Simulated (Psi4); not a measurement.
**HF/def2-TZVP (core potential, sweep point 3) run of SnO (tin(ii) oxide)**

Aim: the vertical ionisation energy of SnO (tin(ii) oxide) at HF/def2-TZVP (core potential, sweep point 3), from 2 runs. 

Program for the calculation: Psi4 1.11.

## (1) The molecule

SnO: 2 atoms, total charge 0, spin state singlet. As SMILES, `[O]=[Sn]`. The shape is that of a PBE0-D4/def2-TZVP optimisation.

Bond lengths: O1–Sn2 1.818 Å.

## (2) The energy at HF/def2-TZVP (core potential, sweep point 3)

File osn.dat:

```
memory 1600 MB

molecule geom {
  0 1
  O      0.000000     0.000000    -0.007080
  Sn     0.000000     0.000000     1.810660
  symmetry c1
}

set {
  basis def2-TZVP
  puream true
  scf_type pk
}

e, wfn = energy('scf', return_wfn=True)
print_variables()
```

The run is started by

```bash
$ psi4 osn.dat osn.out -n 1
```

osn.out:

```text
[...]
    !!!  WARNING: ECP capability is in beta. Please check occupations closely.  !!!
[...]
  Running in c1 symmetry.
[...]
  Nuclear repulsion =   51.236804536358335
[...]
  Multiplicity = 1
[...]
  Nalpha       = 15
  Nbeta        = 15
[...]
    Number of basis functions: 81
[...]
 WARNING: Atomic UHF is not converging! Try casting from a smaller basis or call Rob at CCMST.
   -------------------------
[...]
   @RHF iter   1:  -287.91236933274081   -1.65827e+00   1.01006e-02 DIIS/ADIIS
[...]
   @RHF iter  10:  -288.21865037527158   -6.56472e-08   3.38834e-07 DIIS
[...]
    Orbital Energies [Eh]
    ---------------------
    Doubly Occupied:
       1A    -20.495846     2A     -5.880306     3A     -4.071968
       4A     -4.071967     5A     -4.058265     6A     -1.356283
       7A     -1.341767     8A     -1.341767     9A     -1.328528
      10A     -1.328526    11A     -1.143318    12A     -0.554362
      13A     -0.402286    14A     -0.402261    15A     -0.382556
[...]
  @RHF Final Energy:  -288.21865037527158
   => Energetics <=
    Nuclear Repulsion Energy =             51.2368045363583349
    One-Electron Energy =                -582.5908843348664732
    Two-Electron Energy =                 243.1354294232365021
    Total Energy =                       -288.2186503752716362
[...]
 Multipole Moments:
 ------------------------------------------------------------------------------------
     Multipole            Electronic (a.u.)      Nuclear  (a.u.)        Total (a.u.)
 ------------------------------------------------------------------------------------
 L = 1.  Multiply by 2.5417464519 to convert [e a0] to [Debye]
 Dipole X            :         -0.0000003            0.0000000           -0.0000003
 Dipole Y            :          0.0000003            0.0000000            0.0000003
 Dipole Z            :         17.4067395          -15.3512859            2.0554536
 Magnitude           :                                                    2.0554536
[...]
```

Wall time 4.2 s (1 thread of Intel Xeon at 2.70GHz, shared host); peak memory 0.29 GiB.

## (3) The doublet cation

File job.inp:

```
memory 1600 mb

molecule geom {
  1 2
  O      0.000000     0.000000    -0.007080
  Sn     0.000000     0.000000     1.810660
  symmetry c1
}

set {
  basis     def2-TZVP
  reference uhf
  puream    true
  scf_type  pk
  maxiter   100
}

E, wfn = energy('hf', return_wfn=True)
```

The run is started by

```bash
$ psi4 job.inp job.out -n 1
```

job.out:

```text
[...]
    !!!  WARNING: ECP capability is in beta. Please check occupations closely.  !!!
[...]
  Running in c1 symmetry.
[...]
  Nuclear repulsion =   51.236804536358335
[...]
  Multiplicity = 2
[...]
  Nalpha       = 15
  Nbeta        = 14
[...]
    Number of basis functions: 81
[...]
 WARNING: Atomic UHF is not converging! Try casting from a smaller basis or call Rob at CCMST.
   -------------------------
[...]
   @UHF iter   1:  -287.53727359531155   -1.28317e+00   9.61267e-03 ADIIS/DIIS
[...]
   @UHF iter  15:  -287.92248924248219   -2.38500e-08   3.18846e-07 DIIS
[...]
   @S^2 Observed:                7.908104362E-01
[...]
    Orbital Energies [Eh]
    ---------------------
    Alpha Occupied:
       1A    -20.839038     2A     -6.178707     3A     -4.365648
       4A     -4.365648     5A     -4.364933     6A     -1.684373
       7A     -1.632189     8A     -1.632189     9A     -1.629434
      10A     -1.629434    11A     -1.515919    12A     -0.932983
      13A     -0.769811    14A     -0.769811    15A     -0.707615
    Alpha Virtual:
      16A     -0.221209    17A     -0.221209    18A     -0.114881
      19A      0.000386    20A      0.000386    21A      0.015775
      22A      0.064908    23A      0.064908    24A      0.087233
      25A      0.120697    26A      0.120697    27A      0.179369
[...]
  @UHF Final Energy:  -287.92248924248219
   => Energetics <=
    Nuclear Repulsion Energy =             51.2368045363583349
    One-Electron Energy =                -573.5118302085329560
    Two-Electron Energy =                 234.3525364296924067
    Total Energy =                       -287.9224892424821860
  UHF NO Occupations:
  HONO-2 :   13  A 1.9961665
  HONO-1 :   14  A 1.9885739
[...]
 Multipole Moments:
 ------------------------------------------------------------------------------------
     Multipole            Electronic (a.u.)      Nuclear  (a.u.)        Total (a.u.)
 ------------------------------------------------------------------------------------
 L = 1.  Multiply by 2.5417464519 to convert [e a0] to [Debye]
 Dipole X            :          0.0002419            0.0000000            0.0002419
 Dipole Y            :         -0.0001406            0.0000000           -0.0001406
 Dipole Z            :         16.6206564          -15.3512859            1.2693705
 Magnitude           :                                                    1.2693705
[...]
```

Wall time 4.8 s (1 thread of Intel Xeon at 2.70GHz, shared host); peak memory 0.29 GiB.

## (4) Outcome

At HF/def2-TZVP (core potential, sweep point 3):

| quantity | value |
| --- | --- |
| singlet SnO: total energy | -288.21865 Eh |
| singlet SnO: dipole moment | 5.22 D |
| singlet SnO: HOMO energy | -10.41 eV |
| singlet SnO: LUMO energy | 0.27 eV |
| singlet SnO: HOMO–LUMO gap | 10.68 eV |
| doublet cation: total energy | -287.92249 Eh |
| doublet cation: HOMO energy (highest over α and β) | -19.26 eV |
| doublet cation: LUMO energy (lowest over α and β) | -6.24 eV |
| doublet cation: ⟨S²⟩ | 0.791 |
| vertical ionisation energy (to the doublet cation) | 8.059 eV |

In words: The vertical ionisation energy comes to 8.06 eV (186 kcal/mol). −ε(HOMO) before ionisation, 10.41 eV, is 2.35 eV above this ionisation energy.
